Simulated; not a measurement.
# O on a two-dimensional sheet of TaO₂ of the 1T type: a line through an energy map, part 2 of 2

Aim: follow the energy of O on a two-dimensional sheet of TaO₂ of the 1T type (3 atoms of substrate and one adsorbate in a 1 × 1 cell) along one coordinate, height of O4 above the plane of O2, with the other held at position of O4 along the long diagonal of the hexagonal surface cell, from above O2 = 2.91 Å.

DFT PBE+D3(BJ), scalar-relativistic, plane waves, PAW.

## Step 7: Point (2.91 Å, 1.87 Å)

input.yaml

```yaml
crystal:
  lattice:
    - [3.0283507987, 0.0, 0.0]
    - [-1.5141753994, 2.6226287233, 0.0]
    - [0.0, 0.0, 19.2525760668]
  atoms:
    - { symbol: Ta, position: [0.0, 0.0, 0.266265045] }
    - { symbol: O, position: [0.3333333333, 0.6666666667, 0.3247656856] }
    - { symbol: O, position: [0.6666666667, 0.3333333333, 0.2077644044] }
    - { symbol: O, position: [0.8888888889, 0.1111111111, 0.4218955447], spin: 2.0 }
basis:
  ecutwfc: 420
kpoints:
  mp_grid: { grid: [9, 9, 1] }
hamiltonian:
  xc: pbe
  pseudopotentials: { kind: paw, paw: { folder: soft_1 } }
  dispersion: d3bj
scf:
  occupations: { method: gaussian, width: 0.1 }
output:
  forces: true
  eigenvalues: true
  populations: true
  write_density: true
  write_potential: true
  elf: true
  volumetric_format: npy
magnetization:
  spin_polarized: true
efield:
  axis: 3
  dipole_correction: true
  ramp_width: 0.04
```

Started as:

```sh
$ dft run input.yaml --threads 1 --pin off --max-ram 3072MiB --backend cpu --events-out ev --progress --plain --runs-dir out
```

The log of the run, cut to the lines that bear on the results:

```text
[...]
WARN: The output density's exchange-correlation potential varies sharply where the density is thin. Do not read a vacuum level from v_tot or v_xc, or from such a field of the output density. On a cell that repeats whose density bears no net charge and no dipole along the vacuum's axis use [...]
SCF converged after 13 iterations
Magnetization: 1.7668 μB (16.3834 up, 14.6166 down)
Absolute magnetization: 1.9879 μB (∫|ρ↑−ρ↓|, with the PAW one-centre terms)
Spin contamination: 0.1463 ħ² per cell (⟨S²⟩ above its minimum at these occupations)
Per-site moments (μB) at R_I (Å): [(-0.03890678550373592, 0.8579101826445306), (0.04866863187916238, 0.8579101826445306), (-0.01066079668511683, 0.8579101826445306), (1.7239793533038172, 0.9997950795033869)]
Free energy (F): -11632.730350 eV
[...]
E sigma→0 (E₀):  -11632.725275 eV
Entropy (-TS):   -0.010148 eV (-2.537 meV/atom)
Fermi energy:    -1.327799 eV
Dipole field:    D = -0.138700 V/Å  (p = -0.117205 e·Å, saw-weighted, corrected)
Work function:   Φ+ = 7.7420 eV   Φ− = 5.0716 eV
Levels:          The Fermi level and band energies are counted from a zero that moves with the ramp; work functions are not
[...]
--- Forces (eV/Å), atoms counted from 1 ---
  atom   1  Ta     0.18631870    -0.10757115     1.25013679
  atom   2  O     -0.23639125     0.13648055    -1.49096109
  atom   3  O     -0.08678633     0.05010611     0.03726037
  atom   4  O      0.13686136    -0.07901694     0.20354723
[...]
--- Band table (eV; the first three rows and the last of 50) ---
  k-point 0 ↑: bands = ["-71.2595", "-37.8010", "-37.4719", "-37.4584", "-22.4747", "-20.7767", "-19.2595", "-9.1681", "-8.5246", "-8.5079", "-6.0679", "-5.3846", "-5.3172", "-4.1338", "-3.4609", "-2.9116", "-1.0871", "-1.0636", "0.4124", "1.9435", "3.7524"]
[...]
--- Löwdin populations: 4 sites ---
  site symbol       q [e]    m [muB]
     0     Ta     11.6181    -0.0937
     1      O      6.5221     0.0438
     2      O      6.6143    -0.0121
     3      O      6.0993     1.8349
  spilling = 0.004720 (of n_electrons = 31.000000)
```

Wall time 31 s (1 thread of Arm Neoverse V1, shared host); peak memory 0.44 GiB.

From the log: work function 7.74 eV (top face), 5.07 eV (bottom face); dipole along +c -0.117 e·Å per cell.

By site:

```tsv
atom	moment in the atom's sphere (μB)	Löwdin electrons
Ta1	-0.04	11.62
O2	0.05	6.52
O3	-0.01	6.61
O4	1.72	6.10
```

The maps below are laid out on this run's own conventional cell (a, b, c = 5.245, 3.028, 19.253 Å).

Density in a lattice plane of the grid's cell (edges 5.25 and 19.25 Å, at 0.000 of the third edge), which holds Ta and O.

Ten even steps from '0' (0.00 e/Å³) to '9' (7.87 e/Å³):
```
000000
000000
000000
000000
000000
000000
000000
000000
000000
000000
000002
100003
003000
303000
510011
000090
000000
000000
000000
000000
```
Columns run along the first of these edges and rows up along the second, over one cell in 6 and 20 even steps from the bottom left corner. Atoms in the plane (fractional): Ta at (0.00, 0.27), O at (0.33, 0.32), O at (0.67, 0.21), O at (0.89, 0.42).

ELF in the same plane.

Ten even steps from ' ' (0.00) to '@' (0.89):
```
            
            
            
            
            
            
            
            
            
          ::
%%      ==@@
@@      ::%%
  ++@@**    
%%--##++....
====::::##--
      ##++##
      ::##::
            
            
            
```
Columns run along the first of these edges and rows up along the second, over one cell in 6 and 20 even steps from the bottom left corner. Atoms in the plane (fractional): Ta at (0.00, 0.27), O at (0.33, 0.32), O at (0.67, 0.21), O at (0.89, 0.42).

Both are smooth fields of the valence electrons: close to the nuclei they are not physical.

Spin density (up less down) in a lattice plane of the grid's cell (edges 5.25 and 19.25 Å, at 0.000 of the third edge), which holds Ta and O.

Ten even steps from '0' (-0.02 e/Å³) to '9' (1.15 e/Å³):
```
000000
000000
000000
000000
000000
000000
000000
000000
000000
000000
200002
100009
000000
000000
000000
000000
000000
000000
000000
000000
```
Columns run along the first of these edges and rows up along the second, over one cell in 6 and 20 even steps from the bottom left corner. Atoms in the plane (fractional): Ta at (0.00, 0.27), O at (0.33, 0.32), O at (0.67, 0.21), O at (0.89, 0.42).

The highest ELF values outside the cores: 0.90 beside O, off the lines to its neighbours, 0.6 Å from O.

## Step 8: Point (2.91 Å, 2.37 Å)

Changes to input.yaml since step 7:

```diff
@@ -9,3 +9,3 @@
     - { symbol: O, position: [0.6666666667, 0.3333333333, 0.2077644044] }
-    - { symbol: O, position: [0.8888888889, 0.1111111111, 0.4218955447], spin: 2.0 }
+    - { symbol: O, position: [0.8888888889, 0.1111111111, 0.4478660953], spin: 2.0 }
 basis:
@@ -24,6 +24,2 @@
   populations: true
-  write_density: true
-  write_potential: true
-  elf: true
-  volumetric_format: npy
 magnetization:
```

Started as:

```sh
$ dft run input.yaml --threads 1 --pin off --max-ram 3072MiB --backend cpu --events-out ev --progress --plain --runs-dir out
```

The log of the run, cut to the lines that bear on the results:

```text
Warning: RAYON_NUM_THREADS=1 ignored (pool sized by the plan → 1); use --threads N
[...]
[... 4 set-up lines as earlier in the session ...]
[...]
Crystal: 4 atoms, lattice volume = 152.909 Å³
Basis set: ecut = 420 eV, 2957 PW (Γ), exchange–correlation on 48×48×270 points (8 copies of the dense FFT grid, shifted against one another)
Bands: 21, of which v1, the nominal top of the filled ones, is band 16 counted from 1 (15 counted from 0)
[... 1 set-up line as earlier in the session ...]
k-points: 25 of 81 (time reversal used)
[...]
Starting moments: Σ|m| = 2 μB on 1 of 4 sites
[...]
Free energy (F): -11632.756772 eV
[...]
E sigma→0 (E₀):  -11632.751486 eV
Entropy (-TS):   -0.010571 eV (-2.643 meV/atom)
Fermi energy:    -1.307015 eV
Dipole field:    D = -0.131950 V/Å  (p = -0.111501 e·Å, saw-weighted, corrected)
Work function:   Φ+ = 7.6388 eV   Φ− = 5.0985 eV
Levels:          The Fermi level and band energies are counted from a zero that moves with the ramp; work functions are not
[...]
--- Forces (eV/Å), atoms counted from 1 ---
  atom   1  Ta     0.05491944    -0.03170775     0.67487592
  atom   2  O     -0.03375213     0.01948680    -0.65416404
  atom   3  O     -0.03530410     0.02038283     0.01415208
  atom   4  O      0.01413099    -0.00815853    -0.03486596
[...]
--- Band table (eV; the first three rows and the last of 50) ---
[... band rows left out ...]
[...]
--- Löwdin populations: 4 sites ---
  site symbol       q [e]    m [muB]
     0     Ta     11.6143    -0.0387
     1      O      6.5573     0.0114
     2      O      6.6134    -0.0061
     3      O      6.0676     1.9135
  spilling = 0.004757 (of n_electrons = 31.000000)
```

Wall time 28 s (1 thread of Arm Neoverse V1, shared host); peak memory 0.44 GiB.

This gives work function 7.64 eV (top face), 5.10 eV (bottom face); dipole along +c -0.112 e·Å per cell.

## Step 9: Grid point (2.91 Å, 3.07 Å)

Changes to input.yaml since step 8:

```diff
@@ -9,3 +9,3 @@
     - { symbol: O, position: [0.6666666667, 0.3333333333, 0.2077644044] }
-    - { symbol: O, position: [0.8888888889, 0.1111111111, 0.4478660953], spin: 2.0 }
+    - { symbol: O, position: [0.8888888889, 0.1111111111, 0.484224866], spin: 2.0 }
 basis:
```

Started as:

```sh
$ dft run input.yaml --threads 1 --pin off --max-ram 3072MiB --backend cpu --events-out ev --progress --plain --runs-dir out
```

The log of the run, cut to the lines that bear on the results:

```text
[...]
at 1 of the mixer's solves, the last at iteration 9, it left a direction of its history that read negative out of its fit and stepped the other way along it
SCF converged after 21 iterations
Magnetization: 1.9268 μB (16.4634 up, 14.5366 down)
Absolute magnetization: 1.9776 μB (∫|ρ↑−ρ↓|, with the PAW one-centre terms)
Spin contamination: 0.0545 ħ² per cell (⟨S²⟩ above its minimum at these occupations)
Per-site moments (μB) at R_I (Å): [(-0.007818312344709123, 0.8579101826445306), (0.0008238864478902661, 0.8579101826445306), (-0.0023000422079372837, 0.8579101826445306), (1.9205541119108724, 1.2491947044730516)]
Free energy (F): -11632.711765 eV
[...]
E sigma→0 (E₀):  -11632.705393 eV
Entropy (-TS):   -0.012744 eV (-3.186 meV/atom)
Fermi energy:    -1.234766 eV
Dipole field:    D = -0.123513 V/Å  (p = -0.104372 e·Å, saw-weighted, corrected)
Work function:   Φ+ = 7.4693 eV   Φ− = 5.0914 eV
Levels:          The Fermi level and band energies are counted from a zero that moves with the ramp; work functions are not
[...]
--- Forces (eV/Å), atoms counted from 1 ---
  atom   1  Ta     0.00687763    -0.00397080     0.40481968
  atom   2  O      0.00010973    -0.00006336    -0.33252516
  atom   3  O     -0.00603205     0.00348261    -0.00270532
  atom   4  O     -0.00095579     0.00055182    -0.06959733
[...]
--- Band table (eV; the first three rows and the last of 50) ---
  k-point 0 ↑: bands = ["-71.1706", "-37.7137", "-37.3932", "-37.3930", "-22.3581", "-20.5906", "-19.4191", "-9.0789", "-8.4336", "-8.4330", "-5.7407", "-5.2329", "-5.2317", "-4.7693", "-3.3854", "-3.1551", "-1.0384", "-1.0357", "0.4668", "1.7596", "3.7534"]
[...]
--- Löwdin populations: 4 sites ---
  site symbol       q [e]    m [muB]
     0     Ta     11.6169    -0.0165
     1      O      6.5781    -0.0004
     2      O      6.6129    -0.0027
     3      O      6.0436     1.9496
  spilling = 0.004794 (of n_electrons = 31.000000)
```

It took 37 s on 1 thread of Arm Neoverse V1, shared host; peak memory 0.44 GiB.

This gives work function 7.47 eV (top face), 5.09 eV (bottom face); dipole along +c -0.104 e·Å per cell.

## Step 10: Results

What follows sums up all 2 parts.

| height of O4 above the plane of O2 (Å) | step | energy (eV) | slope (eV per Å) | magnetic moment (μB per cell) | work function of the top face (eV) | dipole moment (e·Å) |
| --- | --- | --- | --- | --- | --- | --- |
| 0.74 | 3 | 0.46 | −0.97 | 0.40 | 6.81 | −0.069 |
| 1.11 | 5 | 0.28 | −0.35 | 1.00 | 7.90 | −0.125 |
| 1.47 | 6 | 0.17 | −0.40 | 1.25 | 7.80 | −0.126 |
| 1.87 | 7 | 0.026 | −0.20 | 1.77 | 7.74 | −0.117 |
| 2.37 | 8 | 0.00 | 0.03 | 1.88 | 7.64 | −0.112 |
| 3.07 | 9 | 0.045 | 0.07 | 1.93 | 7.47 | −0.104 |

Energies count from the lowest point of the line. Slopes come from the forces (and the stress, where the cell changes), not from differences of energies.

```tsv
run	outcome
step 4, run with starting moments, ecutwfc left out (against step 3)	0.0 meV/atom
```

The lowest point of the line is at 2.37 Å. The highest point computed, at 0.74 Å, lies 0.46 eV above the lowest. This is one cut through a surface in two coordinates; the map's lowest point lies off it. Between some neighbouring points the energy changes steeply, from close contacts of the rigid frames or a change of state; the map doesn't tell which. The host is rigid and the atom is kept to this plane, so wells and barriers of the map are not those of diffusion. The runs treat Ta without spin-orbit coupling.
